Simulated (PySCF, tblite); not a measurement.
# CH₅F₃GaN: changes of charge, part 2 of 2

tblite 0.8.0 and PySCF 2.14.0. Atoms count from 0. The steps go on from the part before.

## 10. Single point (CH₅F₃GaN): PBE0-D3(BJ)/ma-def2-SVP

Geometry: PBE0-D3(BJ)/def2-SVP, that of another charge or spin state.

The job: settings as JSON, then the geometry in Å.

```
{"job": {"kind": "sp", "xc": "PBE0", "basis": "ma-def2-SVP", "d3": "d3bj", "grid": 2}, "charge": 0, "multiplicity": 1}
Ga    -0.673376     0.008055    -2.970222
N      0.248290    -0.645784     2.109884
C      0.487323     0.507140     1.369318
H      0.905403    -1.432216     2.100856
H     -0.636351    -0.796289     2.604806
H      1.564328     0.728567     1.300058
H      0.169902     0.287990     0.291151
H     -0.121115     1.353980     1.715164
F     -0.252291    -0.308471    -1.281734
F     -1.289832     1.586481    -3.240493
F     -0.402496    -1.286986    -4.060062
```

The log of the run:

```text
coarse grid: 45976 points
cycle   1  E = -2318.9591999553  dE = -2.623e-01  |g| = 1.055e+00  |ddm| = 3.498e+00
cycle   2  E = -2318.5752662711  dE =  3.839e-01  |g| = 1.870e+00  |ddm| = 2.867e+00
cycle   3  E = -2319.1538408149  dE = -5.786e-01  |g| = 6.614e-02  |ddm| = 1.882e+00
cycle   4  E = -2319.1540096799  dE = -1.689e-04  |g| = 6.106e-02  |ddm| = 8.438e-02
cycle   5  E = -2319.1545818058  dE = -5.721e-04  |g| = 1.260e-02  |ddm| = 4.263e-02
cycle   6  E = -2319.1546070396  dE = -2.523e-05  |g| = 3.034e-03  |ddm| = 9.876e-03
cycle   7  E = -2319.1546087429  dE = -1.703e-06  |g| = 4.976e-04  |ddm| = 4.445e-03
final grid: 97168 points
cycle   8  E = -2319.1544777279  dE = -7.547e-08  |g| = 6.647e-04  |ddm| = 3.682e-03
cycle   9  E = -2319.1544776296  dE =  9.827e-08  |g| = 9.582e-04  |ddm| = 1.519e-03
cycle  10  E = -2319.1544778209  dE = -1.913e-07  |g| = 6.013e-05  |ddm| = 8.201e-04
cycle  11  E = -2319.1544778214  dE = -4.766e-10  |g| = 2.299e-05  |ddm| = 5.420e-05
converged SCF energy = -2319.1544778214
```

Wall time 9.1 s (1 thread of Intel Xeon Platinum 8259CL at 2.50GHz, shared host); peak memory 0.59 GiB.

## 11. Single point (CH5F3GaN+ (doublet), C[NH2+].[F][Ga]([F])[F]): PBE0-D3(BJ)/ma-def2-SVP

Geometry: PBE0-D3(BJ)/def2-SVP.

Settings changed since step 10:

```diff
@@ -1,2 +1,2 @@
-{"job": {"kind": "sp", "xc": "PBE0", "basis": "ma-def2-SVP", "d3": "d3bj", "grid": 2}, "charge": 0, "multiplicity": 1}
+{"job": {"kind": "sp", "xc": "PBE0", "basis": "ma-def2-SVP", "d3": "d3bj", "grid": 2}, "charge": 1, "multiplicity": 2}
 Ga    -0.673376     0.008055    -2.970222
```

The log of the run:

```text
final grid: 97168 points
cycle   1  E = -2318.7621941880  dE =  3.457e-02  |g| = 4.709e-01  |ddm| = 7.305e-01
cycle   2  E = -2318.6842248353  dE =  7.797e-02  |g| = 6.165e-01  |ddm| = 7.949e-01
cycle   3  E = -2318.8627764047  dE = -1.786e-01  |g| = 3.049e-02  |ddm| = 4.823e-01
cycle   4  E = -2318.8631187363  dE = -3.423e-04  |g| = 2.930e-02  |ddm| = 5.440e-02
cycle   5  E = -2318.8634735102  dE = -3.548e-04  |g| = 7.948e-03  |ddm| = 2.504e-02
cycle   6  E = -2318.8635015817  dE = -2.807e-05  |g| = 4.044e-03  |ddm| = 8.329e-03
cycle   7  E = -2318.8635129721  dE = -1.139e-05  |g| = 1.247e-03  |ddm| = 6.515e-03
cycle   8  E = -2318.8635138230  dE = -8.509e-07  |g| = 6.021e-04  |ddm| = 1.771e-03
cycle   9  E = -2318.8635139502  dE = -1.273e-07  |g| = 1.909e-04  |ddm| = 6.013e-04
cycle  10  E = -2318.8635139680  dE = -1.778e-08  |g| = 3.988e-05  |ddm| = 2.357e-04
cycle  11  E = -2318.8635139686  dE = -6.580e-10  |g| = 2.850e-05  |ddm| = 6.424e-05
converged SCF energy = -2318.8635139686
```

Wall time 18 s (1 thread of Intel Xeon Platinum 8259CL at 2.50GHz, shared host); peak memory 0.6 GiB.

## 12. Single point (CH5F3GaN): PBE0-D3(BJ)/ma-def2-SVP in dichloromethane

Geometry: PBE0-D3(BJ)/def2-SVP.

The job: settings as JSON, then the geometry in Å.

```
{"job": {"kind": "sp", "xc": "PBE0", "basis": "ma-def2-SVP", "d3": "d3bj", "grid": 2, "solvent": "dichloromethane"}, "charge": 0, "multiplicity": 1}
Ga    -0.405456    -0.295571    -1.498740
N     -0.238655    -0.473227     0.532404
C      0.566358     0.632364     1.078616
H      0.187102    -1.377879     0.743056
H     -1.173669    -0.491221     0.943775
H      0.674834     0.565275     2.170562
H      1.554443     0.605490     0.601468
H      0.082171     1.578888     0.806309
F      1.303939    -0.375477    -1.907418
F     -1.143703     1.297735    -1.591362
F     -1.409010    -1.664483    -1.939415
```

The log of the run:

```text
final grid: 97168 points
cycle   1  E = -2319.2739399240  dE = -2.160e-03  |g| = 3.399e-02  |ddm| = 3.265e-01
cycle   2  E = -2319.2737660701  dE =  1.739e-04  |g| = 4.994e-02  |ddm| = 6.421e-02
cycle   3  E = -2319.2741717870  dE = -4.057e-04  |g| = 3.338e-03  |ddm| = 3.359e-02
cycle   4  E = -2319.2741738412  dE = -2.054e-06  |g| = 7.938e-04  |ddm| = 3.823e-03
cycle   5  E = -2319.2741739385  dE = -9.731e-08  |g| = 5.175e-04  |ddm| = 1.277e-03
cycle   6  E = -2319.2741739739  dE = -3.544e-08  |g| = 5.672e-05  |ddm| = 4.239e-04
cycle   7  E = -2319.2741739744  dE = -4.488e-10  |g| = 3.051e-05  |ddm| = 7.566e-05
converged SCF energy = -2319.2741739744
```

Wall time 9.2 s (1 thread of Intel Xeon Platinum 8259CL at 2.50GHz, shared host); peak memory 0.65 GiB.

## 13. Single point (CH5F3GaN+ (doublet), C[NH2+].[F][Ga]([F])[F]): PBE0-D3(BJ)/ma-def2-SVP in dichloromethane

Geometry: PBE0-D3(BJ)/def2-SVP.

The job: settings as JSON, then the geometry in Å.

```
{"job": {"kind": "sp", "xc": "PBE0", "basis": "ma-def2-SVP", "d3": "d3bj", "grid": 2, "solvent": "dichloromethane"}, "charge": 1, "multiplicity": 2}
Ga    -0.673376     0.008055    -2.970222
N      0.248290    -0.645784     2.109884
C      0.487323     0.507140     1.369318
H      0.905403    -1.432216     2.100856
H     -0.636351    -0.796289     2.604806
H      1.564328     0.728567     1.300058
H      0.169902     0.287990     0.291151
H     -0.121115     1.353980     1.715164
F     -0.252291    -0.308471    -1.281734
F     -1.289832     1.586481    -3.240493
F     -0.402496    -1.286986    -4.060062
```

The log of the run:

```text
final grid: 97168 points
cycle   1  E = -2318.9658739200  dE = -1.986e-03  |g| = 3.770e-02  |ddm| = 1.707e-01
cycle   2  E = -2318.9652503938  dE =  6.235e-04  |g| = 5.932e-02  |ddm| = 7.360e-02
cycle   3  E = -2318.9664158201  dE = -1.165e-03  |g| = 3.302e-03  |ddm| = 4.046e-02
cycle   4  E = -2318.9664215436  dE = -5.723e-06  |g| = 2.435e-03  |ddm| = 4.423e-03
cycle   5  E = -2318.9664244706  dE = -2.927e-06  |g| = 6.599e-04  |ddm| = 2.142e-03
cycle   6  E = -2318.9664250267  dE = -5.561e-07  |g| = 4.099e-04  |ddm| = 1.522e-03
cycle   7  E = -2318.9664250965  dE = -6.979e-08  |g| = 1.421e-04  |ddm| = 4.228e-04
cycle   8  E = -2318.9664251089  dE = -1.240e-08  |g| = 3.933e-05  |ddm| = 2.372e-04
cycle   9  E = -2318.9664251097  dE = -7.822e-10  |g| = 1.143e-05  |ddm| = 4.128e-05
converged SCF energy = -2318.9664251097
```

Run time: 16 s. Hardware: 1 thread of Intel Xeon Platinum 8259CL at 2.50GHz, shared host; peak memory 0.66 GiB.

## 14. Single point (CH₅F₃GaN): PBE0-D3(BJ)/ma-def2-SVP in dimethylsulfoxide

Geometry: PBE0-D3(BJ)/def2-SVP.

The job: settings as JSON, then the geometry in Å.

```
{"job": {"kind": "sp", "xc": "PBE0", "basis": "ma-def2-SVP", "d3": "d3bj", "grid": 2, "solvent": "dimethylsulfoxide"}, "charge": 0, "multiplicity": 1}
Ga    -0.405456    -0.295571    -1.498740
N     -0.238655    -0.473227     0.532404
C      0.566358     0.632364     1.078616
H      0.187102    -1.377879     0.743056
H     -1.173669    -0.491221     0.943775
H      0.674834     0.565275     2.170562
H      1.554443     0.605490     0.601468
H      0.082171     1.578888     0.806309
F      1.303939    -0.375477    -1.907418
F     -1.143703     1.297735    -1.591362
F     -1.409010    -1.664483    -1.939415
```

The log of the run:

```text
final grid: 97168 points
cycle   1  E = -2319.2777153770  dE = -2.834e-03  |g| = 3.821e-02  |ddm| = 3.696e-01
cycle   2  E = -2319.2775028776  dE =  2.125e-04  |g| = 5.602e-02  |ddm| = 7.251e-02
cycle   3  E = -2319.2780134815  dE = -5.106e-04  |g| = 3.657e-03  |ddm| = 3.747e-02
cycle   4  E = -2319.2780160212  dE = -2.540e-06  |g| = 9.103e-04  |ddm| = 4.570e-03
cycle   5  E = -2319.2780161613  dE = -1.401e-07  |g| = 6.090e-04  |ddm| = 1.615e-03
cycle   6  E = -2319.2780162114  dE = -5.011e-08  |g| = 6.249e-05  |ddm| = 4.981e-04
cycle   7  E = -2319.2780162120  dE = -5.734e-10  |g| = 3.382e-05  |ddm| = 7.963e-05
converged SCF energy = -2319.2780162120
```

It took 8.7 s on 1 thread of Intel Xeon Platinum 8259CL at 2.50GHz, shared host; peak memory 0.65 GiB.

## 15. Single point (CH5F3GaN+ (doublet), C[NH2+].[F][Ga]([F])[F]): PBE0-D3(BJ)/ma-def2-SVP in dimethylsulfoxide

Geometry: PBE0-D3(BJ)/def2-SVP.

The job: settings as JSON, then the geometry in Å.

```
{"job": {"kind": "sp", "xc": "PBE0", "basis": "ma-def2-SVP", "d3": "d3bj", "grid": 2, "solvent": "dimethylsulfoxide"}, "charge": 1, "multiplicity": 2}
Ga    -0.673376     0.008055    -2.970222
N      0.248290    -0.645784     2.109884
C      0.487323     0.507140     1.369318
H      0.905403    -1.432216     2.100856
H     -0.636351    -0.796289     2.604806
H      1.564328     0.728567     1.300058
H      0.169902     0.287990     0.291151
H     -0.121115     1.353980     1.715164
F     -0.252291    -0.308471    -1.281734
F     -1.289832     1.586481    -3.240493
F     -0.402496    -1.286986    -4.060062
```

The log of the run:

```text
final grid: 97168 points
cycle   1  E = -2318.9772551486  dE = -2.559e-03  |g| = 4.208e-02  |ddm| = 1.917e-01
cycle   2  E = -2318.9765077574  dE =  7.474e-04  |g| = 6.569e-02  |ddm| = 8.108e-02
cycle   3  E = -2318.9779308256  dE = -1.423e-03  |g| = 3.718e-03  |ddm| = 4.451e-02
cycle   4  E = -2318.9779383364  dE = -7.511e-06  |g| = 2.732e-03  |ddm| = 5.020e-03
cycle   5  E = -2318.9779420826  dE = -3.746e-06  |g| = 7.584e-04  |ddm| = 2.433e-03
cycle   6  E = -2318.9779428068  dE = -7.242e-07  |g| = 4.631e-04  |ddm| = 1.705e-03
cycle   7  E = -2318.9779428970  dE = -9.020e-08  |g| = 1.646e-04  |ddm| = 4.763e-04
cycle   8  E = -2318.9779429140  dE = -1.704e-08  |g| = 4.231e-05  |ddm| = 2.753e-04
cycle   9  E = -2318.9779429149  dE = -9.304e-10  |g| = 1.290e-05  |ddm| = 4.525e-05
converged SCF energy = -2318.9779429149
```

Wall time 15 s (1 thread of Intel Xeon Platinum 8259CL at 2.50GHz, shared host); peak memory 0.66 GiB.

## 16. Changes of charge: PBE0-D3(BJ)/ma-def2-SVP

This step combines the energies above: geometries from PBE0-D3(BJ)/def2-SVP, zero-point and thermal terms from GFN2-xTB.

The job: settings as JSON, then the geometry in Å.

```
{"job": {"kind": "rx", "dirs": [1], "deep": 3, "geom": {"xc": "PBE0", "basis": "def2-SVP", "d3": "d3bj", "grid": 1}, "level": {"xc": "PBE0", "basis": "ma-def2-SVP", "d3": "d3bj", "solvents": ["dichloromethane", "dimethylsulfoxide"]}}, "charge": 0, "multiplicity": 1}
Ga    -0.405456    -0.295571    -1.498740
N     -0.238655    -0.473227     0.532404
C      0.566358     0.632364     1.078616
H      0.187102    -1.377879     0.743056
H     -1.173669    -0.491221     0.943775
H      0.674834     0.565275     2.170562
H      1.554443     0.605490     0.601468
H      0.082171     1.578888     0.806309
F      1.303939    -0.375477    -1.907418
F     -1.143703     1.297735    -1.591362
F     -1.409010    -1.664483    -1.939415
```

Output (the driver's rows laid out field by field):

```text
ionisation and electron attachment, PBE0-D3(BJ)/ma-def2-SVP // PBE0-D3(BJ)/def2-SVP

row 1
  change                  oxidation
  charge                  1
  multiplicity            2
  vertical_ev             12.3001
  vertical_s2             0.758
  formula                 CH5F3GaN
  smiles                  C[NH2+].[F][Ga]([F])[F]
  kept                    no
  pieces                  2
  point_group             C1
  faults                  geometry_not_converged
  adiabatic_electronic_ev 10.4664
  adiabatic_ev            10.3125
  free_energy_ev          10.2232
  s2                      0.755
  bonds_moved             0 1 2.046 5.204; 1 2 1.473 1.391; 2 6 1.098 1.145; 0 9 1.758 1.716
  spin_on                 1 N 0.826; 6 H 0.111
  charge_moved            1 N 0.321; 0 Ga 0.2; 6 H 0.084
  vertical_back_ev        7.9175
  relaxation_parent_ev    2.5488
  relaxation_ion_ev       1.8337
  reorganisation_ev       4.3825
  solution                solvent dichloromethane, absolute_potential_v 8.1311, solvation_parent_kj -68.34, solvation_ion_kj -270.19; solvent dimethylsulfoxide, absolute_potential_v 7.9222, solvation_parent_kj -78.43, solvation_ion_kj -300.43
```

Run time: 16 min. Hardware: 1 thread of Intel Xeon Platinum 8259CL at 2.50GHz, shared host; peak memory 0.66 GiB.

Energy taken up on oxidation, or given off on reduction (eV; adiabatic with zero-point energy):

| change | product | vertical | adiabatic | free energy | reorganisation | ⟨S²⟩ |
| --- | --- | --- | --- | --- | --- | --- |
| oxidation (multiplicity 2) | C[NH2+].[F][Ga]([F])[F] (rearranged) | 12.30 | 10.31 | 10.22 | 4.38 | 0.76 |

On oxidation to multiplicity 2 charge changes most on N1 (+0.32 e), Ga0 (+0.20 e), H6 (+0.08 e); the spin sits on N1 (0.83), H6 (0.11); the bond Ga0–N1 goes from 2.046 to 5.204 Å; the absolute potential is 8.13 V in dichloromethane, 7.92 V in dimethylsulfoxide.

The driver flags rows whose values are rough: a geometry that did not converge (oxidation).

## 17. What came out

The summary covers parts 1 to 2.

| quantity | value |
| --- | --- |
| strongest single infrared mode (GFN2-xTB) | 548 cm⁻¹, 127 km/mol |
| zero-point energy (GFN2-xTB) | 43.1 kcal/mol |
| point group | Cs |
| rotational constants (main isotopes) | 2.97, 1.85, 1.82 GHz |
| ionisation energy (PBE0-D3(BJ)/ma-def2-SVP) | vertical 12.30 eV, adiabatic 10.31 eV |

All 27 modes are real, so the xTB geometry is a minimum. The strongest single mode, at 548 cm⁻¹, moves mainly H4 and H3. Unscaled tight-binding wavenumbers are off by several per cent, some by more. Its intensities can rank the bands wrongly. Over 8 steps the energy fell by 0.044 eV; of the close pairs, Ga0–N1 changed most, 2.096 to 2.046 Å (PBE0/def2-SVP). Steps that list no spin-orbit terms leave them out, which matters at and beside the heavy atoms. At PBE0-D3(BJ)/ma-def2-SVP, relaxation with the zero-point term after oxidation moves the energy taken up from 12.30 eV (vertical) to 10.31 eV (adiabatic, with zero-point energy). The driver flags rows whose values are rough: a geometry that did not converge (oxidation).
